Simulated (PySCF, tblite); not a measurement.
# C₄H₈GeN₂: geometry, infrared bands and NMR shifts

What infrared bands and NMR shifts should C₄H₈GeN₂ (`C=CC[NH][GeH2][C]#N`) show?

Programs: tblite 0.8.0 and PySCF 2.14.0, with density-fitted response routines of our own. Each step states its level of theory. These are calculated values for one molecule in the gas phase, unless marked as measured. Atoms are numbered from 0 throughout.

### Step 1. Starting geometry

15 atoms, charge 0, multiplicity 1; geometry from: force field or distance geometry start.

Bonds of the start (Å): C0–C1 1.35, C1–C2 1.49, C2–N3 1.45, N3–Ge4 1.84, Ge4–C5 1.91, C5–N6 1.15, C0–H7 1.08, C0–H8 1.09, C1–H9 1.09, C2–H10 1.10, C2–H11 1.11, N3–H12 1.02, Ge4–H13 1.54, Ge4–H14 1.55.

### Step 2. Optimising the geometry with GFN2-xTB

Job settings and geometry (Å):

```
{"job": {"kind": "relax", "xc": "GFN2-xTB", "basis": "xTB"}, "charge": 0, "multiplicity": 1}
C      2.706600     0.838800    -0.118900
C      1.906000    -0.210500    -0.393700
C      0.657400    -0.357600     0.409500
N     -0.473600    -0.327400    -0.501600
Ge    -2.127200    -0.496000     0.295300
C     -3.168600     0.988600    -0.312000
N     -3.786800     1.883400    -0.688900
H      3.615000     0.924900    -0.700600
H      2.423100     1.559400     0.646200
H      2.187100    -0.945300    -1.149300
H      0.704300    -1.269700     1.027500
H      0.586600     0.537500     1.057900
H     -0.339700    -0.898400    -1.342000
H     -2.902100    -1.769200    -0.090800
H     -1.992600    -0.450300     1.839500
```

The run is started by

```console
OMP_NUM_THREADS=1 python probes_run.py task.json out
```

This one command runs all jobs of the session in turn.

What it wrote:

```text
step      E/eV     max force
  0    -552.58300    1.991
  1    -552.62190    2.652
  2    -552.66890    1.706
  3    -552.69604    1.510
  4    -552.72233    0.385
  5    -552.73534    0.350
  6    -552.74539    0.471
  7    -552.75454    0.322
  8    -552.76108    0.159
  9    -552.76618    0.188
 10    -552.76998    0.195
 11    -552.77351    0.157
 12    -552.77702    0.130
 13    -552.78049    0.161
 14    -552.78357    0.153
 15    -552.78608    0.116
 16    -552.78794    0.110
 17    -552.78933    0.080
 18    -552.79043    0.088
 19    -552.79124    0.069
 20    -552.79186    0.060
 21    -552.79247    0.068
 22    -552.79320    0.083
 23    -552.79417    0.091
 24    -552.79529    0.101
 25    -552.79631    0.082
 26    -552.79710    0.064
 27    -552.79779    0.074
 28    -552.79862    0.094
 29    -552.79969    0.099
 30    -552.80083    0.084
 31    -552.80170    0.077
 32    -552.80220    0.063
 33    -552.80253    0.053
 34    -552.80284    0.070
 35    -552.80316    0.067
 36    -552.80346    0.047
 37    -552.80377    0.050
 38    -552.80413    0.054
 39    -552.80454    0.077
 40    -552.80496    0.068
 41    -552.80534    0.046
 42    -552.80571    0.056
 43    -552.80617    0.071
 44    -552.80679    0.098
 45    -552.80751    0.087
 46    -552.80825    0.072
 47    -552.80908    0.081
 48    -552.81022    0.109
 49    -552.81172    0.146
 50    -552.81342    0.127
 51    -552.81509    0.111
 52    -552.81675    0.112
 53    -552.81848    0.160
 54    -552.81995    0.190
 55    -552.80996    1.237
 56    -552.82154    0.095
 57    -552.82234    0.123
 58    -552.82326    0.550
 59    -552.82568    0.109
 60    -552.82714    0.117
 61    -552.83423    0.579
 62    -552.84112    0.192
 63    -552.84737    0.300
 64    -552.85291    0.219
 65    -552.86162    0.262
 66    -552.86468    0.699
 67    -552.87482    0.298
 68    -552.87903    0.813
 69    -552.88726    0.272
 70    -552.89474    0.317
 71    -552.89956    0.262
 72    -552.90536    0.216
 73    -552.90982    0.186
 74    -552.91433    0.201
 75    -552.91901    0.293
 76    -552.92371    0.264
 77    -552.92749    0.186
 78    -552.92995    0.118
 79    -552.93216    0.173
 80    -552.93433    0.213
 81    -552.93762    0.193
 82    -552.94206    0.160
 83    -552.94465    0.161
 84    -552.94747    0.138
 85    -552.94890    0.079
 86    -552.94973    0.091
 87    -552.95037    0.101
 88    -552.95138    0.129
 89    -552.95200    0.118
 90    -552.95290    0.107
 91    -552.95368    0.100
 92    -552.95463    0.104
 93    -552.95569    0.120
 94    -552.95703    0.132
 95    -552.95878    0.158
 96    -552.96089    0.120
 97    -552.96239    0.241
 98    -552.96315    0.269
 99    -552.96390    0.074
100    -552.96432    0.042
101    -552.96482    0.041
102    -552.96537    0.044
103    -552.96571    0.045
104    -552.96605    0.042
105    -552.96648    0.042
106    -552.96707    0.058
107    -552.96763    0.059
108    -552.96804    0.063
109    -552.96839    0.059
110    -552.96878    0.054
111    -552.96937    0.051
112    -552.96979    0.063
113    -552.97014    0.054
114    -552.97040    0.034
115    -552.97061    0.028
116    -552.97080    0.032
117    -552.97097    0.038
118    -552.97116    0.035
119    -552.97142    0.040
120    -552.97177    0.039
121    -552.97216    0.048
122    -552.97255    0.055
123    -552.97288    0.046
124    -552.97318    0.040
125    -552.97349    0.042
126    -552.97386    0.048
127    -552.97436    0.061
128    -552.97504    0.075
129    -552.97584    0.093
130    -552.97659    0.113
131    -552.97732    0.103
132    -552.97807    0.049
133    -552.97888    0.072
134    -552.97962    0.074
135    -552.98056    0.104
136    -552.98128    0.121
137    -552.98156    0.125
138    -552.98240    0.108
139    -552.98294    0.084
140    -552.98384    0.089
141    -552.98456    0.105
142    -552.98569    0.193
143    -552.98677    0.168
144    -552.98781    0.099
145    -552.98805    0.183
146    -552.98885    0.055
147    -552.98913    0.037
148    -552.98943    0.039
149    -552.98958    0.039
150    -552.98983    0.035
151    -552.98995    0.043
152    -552.99004    0.052
153    -552.99011    0.053
154    -552.99017    0.043
155    -552.99025    0.031
156    -552.99034    0.029
157    -552.99041    0.026
158    -552.99045    0.014
159    -552.99048    0.012
160    -552.99050    0.014
161    -552.99053    0.017
162    -552.99056    0.016
163    -552.99058    0.014
164    -552.99060    0.018
165    -552.99062    0.015
166    -552.99066    0.023
167    -552.99072    0.028
168    -552.99080    0.033
169    -552.99087    0.017
170    -552.99090    0.021
171    -552.99092    0.016
172    -552.99093    0.010
173    -552.99094    0.007
```

Step by step: (not every step is listed)

```csv
step,energy from step 0 (eV),largest force (eV/Å)
0,0.0000,1.9906
1,-0.0389,2.6521
2,-0.0859,1.7061
3,-0.1130,1.5098
4,-0.1393,0.3846
5,-0.1523,0.3501
6,-0.1624,0.4714
7,-0.1715,0.3224
8,-0.1781,0.1588
24,-0.2123,0.1014
40,-0.2220,0.0677
56,-0.2385,0.0947
72,-0.3224,0.2157
88,-0.3684,0.1288
104,-0.3831,0.0420
120,-0.3888,0.0385
136,-0.3983,0.1206
152,-0.4070,0.0524
168,-0.4078,0.0327
169,-0.4079,0.0170
170,-0.4079,0.0206
171,-0.4079,0.0164
172,-0.4079,0.0105
173,-0.4079,0.0068
```

Distances of close pairs at the start and the end, largest changes first:

```csv
bond,before (Å),after (Å),change (Å)
Ge4–H14,1.551,1.498,-0.053
Ge4–H13,1.540,1.497,-0.043
N3–Ge4,1.843,1.808,-0.036
C0–C1,1.348,1.320,-0.028
Ge4–C5,1.912,1.933,+0.021
C2–H11,1.108,1.094,-0.014
N3–H12,1.025,1.013,-0.012
C0–H8,1.089,1.079,-0.009
```

The end geometry stands in the next job.

### Step 3. Infrared spectrum with GFN2-xTB

Job settings and geometry (Å):

```
{"job": {"kind": "ir", "xc": "GFN2-xTB", "basis": "xTB"}, "charge": 0, "multiplicity": 1}
C      1.531097     1.274843    -0.170760
C      1.441322    -0.000871    -0.496895
C      0.921426    -1.054120     0.437507
N     -0.457674    -1.427436     0.132806
Ge    -1.814480    -0.275899     0.450942
C     -1.826403     1.319778    -0.640535
N     -1.818878     2.244114    -1.316111
H      1.855714     2.026258    -0.869611
H      1.284195     1.619490     0.821754
H      1.683592    -0.336548    -1.497016
H      1.543138    -1.954107     0.388549
H      0.935273    -0.674049     1.462815
H     -0.508147    -1.921331    -0.749752
H     -3.084322    -1.009886     0.151704
H     -1.690268     0.177753     1.872690
```

What it wrote:

```text
mode    cm-1     km/mol
  1      38.6      1.26
  2      49.8      0.18
  3      60.0      3.14
  4     120.2      8.80
  5     223.1      3.38
  6     245.1      7.60
  7     302.9      1.21
  8     353.0     11.59
  9     420.8      3.21
 10     448.6     26.16
 11     464.5     95.76
 12     513.3    109.86
 13     610.6     37.73
 14     676.4     12.04
 15     686.9     88.99
 16     719.9    159.49
 17     771.7    125.42
 18     896.1      8.75
 19     913.6      7.46
 20     964.4      0.49
 21    1013.7     18.65
 22    1074.7     82.34
 23    1086.6      3.34
 24    1195.6     10.56
 25    1268.2      3.79
 26    1296.7      2.72
 27    1339.1     23.53
 28    1407.3      0.80
 29    1466.9      1.27
 30    1709.8      3.23
 31    1988.3    211.35
 32    2048.6    420.11
 33    2333.4     32.82
 34    2932.0     56.27
 35    2951.9     33.87
 36    3054.4     32.27
 37    3084.2     29.85
 38    3127.8     31.91
 39    3380.0      4.37
```

The strongest bands and the atoms that carry them (share of the mass-weighted mode):

```csv
cm⁻¹,km/mol,atoms
464,95.8,"H14 29 %, H13 27 %, C5 12 %"
513,109.9,"N3 43 %, H12 31 %"
687,89.0,"H13 26 %, C1 17 %, H14 16 %"
720,159.5,"H14 37 %, H13 18 %, N3 14 %"
772,125.4,"H14 50 %, H13 46 %"
1075,82.3,"N3 39 %, C2 30 %, H11 12 %"
1988,211.3,"H14 54 %, H13 45 %"
2049,420.1,"H13 54 %, H14 44 %"
```

### Step 4. Shielding tensors: PBE0/pcSseg-1

The job, as its differences from that of step 3:

```diff
@@ -1,2 +1,2 @@
-{"job": {"kind": "ir", "xc": "GFN2-xTB", "basis": "xTB"}, "charge": 0, "multiplicity": 1}
+{"job": {"kind": "nmr", "xc": "PBE0", "basis": "pcSseg-1"}, "charge": 0, "multiplicity": 1}
 C      1.531097     1.274843    -0.170760
```

Level: GIAO PBE0/pcSseg-1 NMR shielding, non-relativistic, gas phase.

What it wrote:

```text
coarse grid: 58152 points
cycle   1  E = -2342.7624693686  dE =  9.023e-02  |g| = 9.952e-01  |ddm| = 3.637e+00
cycle   2  E = -2342.6008612629  dE =  1.616e-01  |g| = 1.299e+00  |ddm| = 1.282e+00
cycle   3  E = -2342.8338939558  dE = -2.330e-01  |g| = 4.130e-01  |ddm| = 9.366e-01
cycle   4  E = -2342.8692628185  dE = -3.537e-02  |g| = 8.631e-02  |ddm| = 2.504e-01
cycle   5  E = -2342.8703714044  dE = -1.109e-03  |g| = 2.876e-02  |ddm| = 6.310e-02
cycle   6  E = -2342.8705510631  dE = -1.797e-04  |g| = 5.558e-03  |ddm| = 2.707e-02
cycle   7  E = -2342.8705565851  dE = -5.522e-06  |g| = 1.671e-03  |ddm| = 5.543e-03
final grid: 122832 points
cycle   8  E = -2342.8705796492  dE =  8.682e-07  |g| = 2.512e-03  |ddm| = 3.310e-03
cycle   9  E = -2342.8705766450  dE =  3.004e-06  |g| = 4.248e-03  |ddm| = 4.933e-03
cycle  10  E = -2342.8705812095  dE = -4.564e-06  |g| = 2.888e-04  |ddm| = 3.203e-03
cycle  11  E = -2342.8705812292  dE = -1.966e-08  |g| = 4.051e-05  |ddm| = 2.681e-04
cycle  12  E = -2342.8705812295  dE = -3.001e-10  |g| = 1.371e-05  |ddm| = 3.496e-05
converged SCF energy = -2342.8705812295

GIAO shielding tensors (ppm)
atom      isotropic    diamagn.    paramagn.     s11        s22        s33       span
  0 C       59.253     256.674    -197.422    -52.451     70.289    159.920    212.371
  1 C       42.992     259.826    -216.834    -78.343     50.448    156.870    235.213
  2 C      131.549     245.504    -113.955    111.452    134.888    148.306     36.854
  3 N      229.603     326.035     -96.432    212.334    224.638    251.836     39.502
  4 Ge    1476.600    2755.381   -1278.781   1378.296   1424.132   1627.371    249.074
  5 C       63.503     264.580    -201.077    -53.060    -46.964    290.535    343.595
  6 N      -92.856     338.818    -431.673   -287.972   -279.647    289.052    577.024
  7 H       26.073      31.334      -5.260     23.215     25.882     29.123      5.908
  8 H       26.133      33.295      -7.162     21.794     26.364     30.240      8.446
  9 H       25.562      33.250      -7.688     22.470     26.779     27.438      4.968
 10 H       27.756      29.509      -1.753     22.889     26.431     33.949     11.059
 11 H       28.597      31.677      -3.080     24.669     27.286     33.835      9.166
 12 H       31.224      34.078      -2.854     22.300     29.462     41.911     19.612
 13 H       27.149      27.203      -0.054     20.265     22.084     39.099     18.835
 14 H       27.237      28.642      -1.405     21.150     22.271     38.290     17.140
```

Run time: 78 s. Hardware: 1 thread of Intel Xeon at 2.50GHz, shared host; peak memory 0.77 GiB.

Shifts follow as δ = σ(reference) − σ, with reference shieldings (ppm) from runs at the same level and on the same kind of geometry: 1H TMS 31.72, 13C TMS 186.9, 15N NH3 267.7, 73Ge GeMe4 1331. The references are single molecules in the gas phase, so shifts against H2O, NH3, PH3, H3PO4 or CFCl3 are not on the usual liquid scales and can be off by tens of ppm. Atoms listed in one row are averaged.

```csv
atoms,environment,σ (ppm),δ (ppm)
C1,alkene CH,43.0,143.9
C0,terminal =CH2 carbon,59.3,127.7
C5,nitrile carbon,63.5,123.4
C2,allylic sp3 CH2 bonded to N,131.5,55.4
H9,hydrogen on an alkene CH,25.56,6.15
H7,hydrogen on a terminal =CH2 carbon,26.07,5.64
H8,hydrogen on a terminal =CH2 carbon,26.13,5.58
"H13, H14","hydrogen on a germanium bonded to C, N",27.19,4.52
"H10, H11",hydrogen on an allylic sp3 CH2 bonded to N,28.18,3.54
H12,"hydrogen on a nitrogen bonded to C, Ge",31.22,0.49
N6,nitrile nitrogen,-92.9,360.6
N3,"nitrogen bonded to C, Ge, H",229.6,38.1
Ge4,"germanium bonded to C, N, 2 H",1477,-146
```

Charges from the same density, by scheme (e):

```csv
atoms,Mulliken,IAO,Hirshfeld,ESP fit
C0,-0.14,-0.30,-0.09,-0.52
C1,-0.25,-0.16,-0.05,-0.09
C2,0.02,-0.15,-0.03,-0.09
N3,-0.71,-0.63,-0.24,-0.65
Ge4,0.68,0.77,0.43,0.35
C5,-0.19,-0.15,-0.05,0.21
N6,-0.24,-0.21,-0.21,-0.41
```

Mayer bond orders: C0–C1 1.96, C1–C2 1.02, C2–N3 0.95, N3–Ge4 0.95, Ge4–C5 0.74, C5–N6 2.96.

### Step 5. What came out

```
                                                              quantity                                   value
                             strongest single infrared mode (GFN2-xTB)                   2049 cm⁻¹, 420 km/mol
                                          zero-point energy (GFN2-xTB)                           67.5 kcal/mol
                                13C shifts against TMS (PBE0/pcSseg-1)           143.9, 127.7, 123.4, 55.4 ppm
1H shifts against TMS (PBE0/pcSseg-1, means over atoms taken as alike)  6.15, 5.64, 5.58, 4.52, 3.54, 0.49 ppm
                                15N shifts against NH3 (PBE0/pcSseg-1)                         360.6, 38.1 ppm
                             73Ge shifts against GeMe4 (PBE0/pcSseg-1)                                -146 ppm
```

**Reading.** The optimisation took 173 steps and gained 0.408 eV; among the close pairs (by a distance rule), Ge4–H14 changed most, from 1.551 to 1.498 Å. No mode is imaginary among the 39: a minimum at this level. The strongest single mode, at 2049 cm⁻¹, moves mainly H13 and H14. Unscaled tight-binding wavenumbers are off by several per cent, some by more. Its intensities can rank the bands wrongly. The most deshielded carbon is C1 (alkene CH), at 143.9 ppm: the olefinic region. H9 (hydrogen on an alkene CH) lies farthest downfield among hydrogen, at 6.15 ppm; attached to an sp2 carbon and in the plane of the double bond. At PBE0/pcSseg-1: The largest span, 577 ppm, is at N6, where the paramagnetic term is -432 ppm. Spin-orbit coupling is left out, which matters for shieldings and couplings at and beside the heavy atoms.
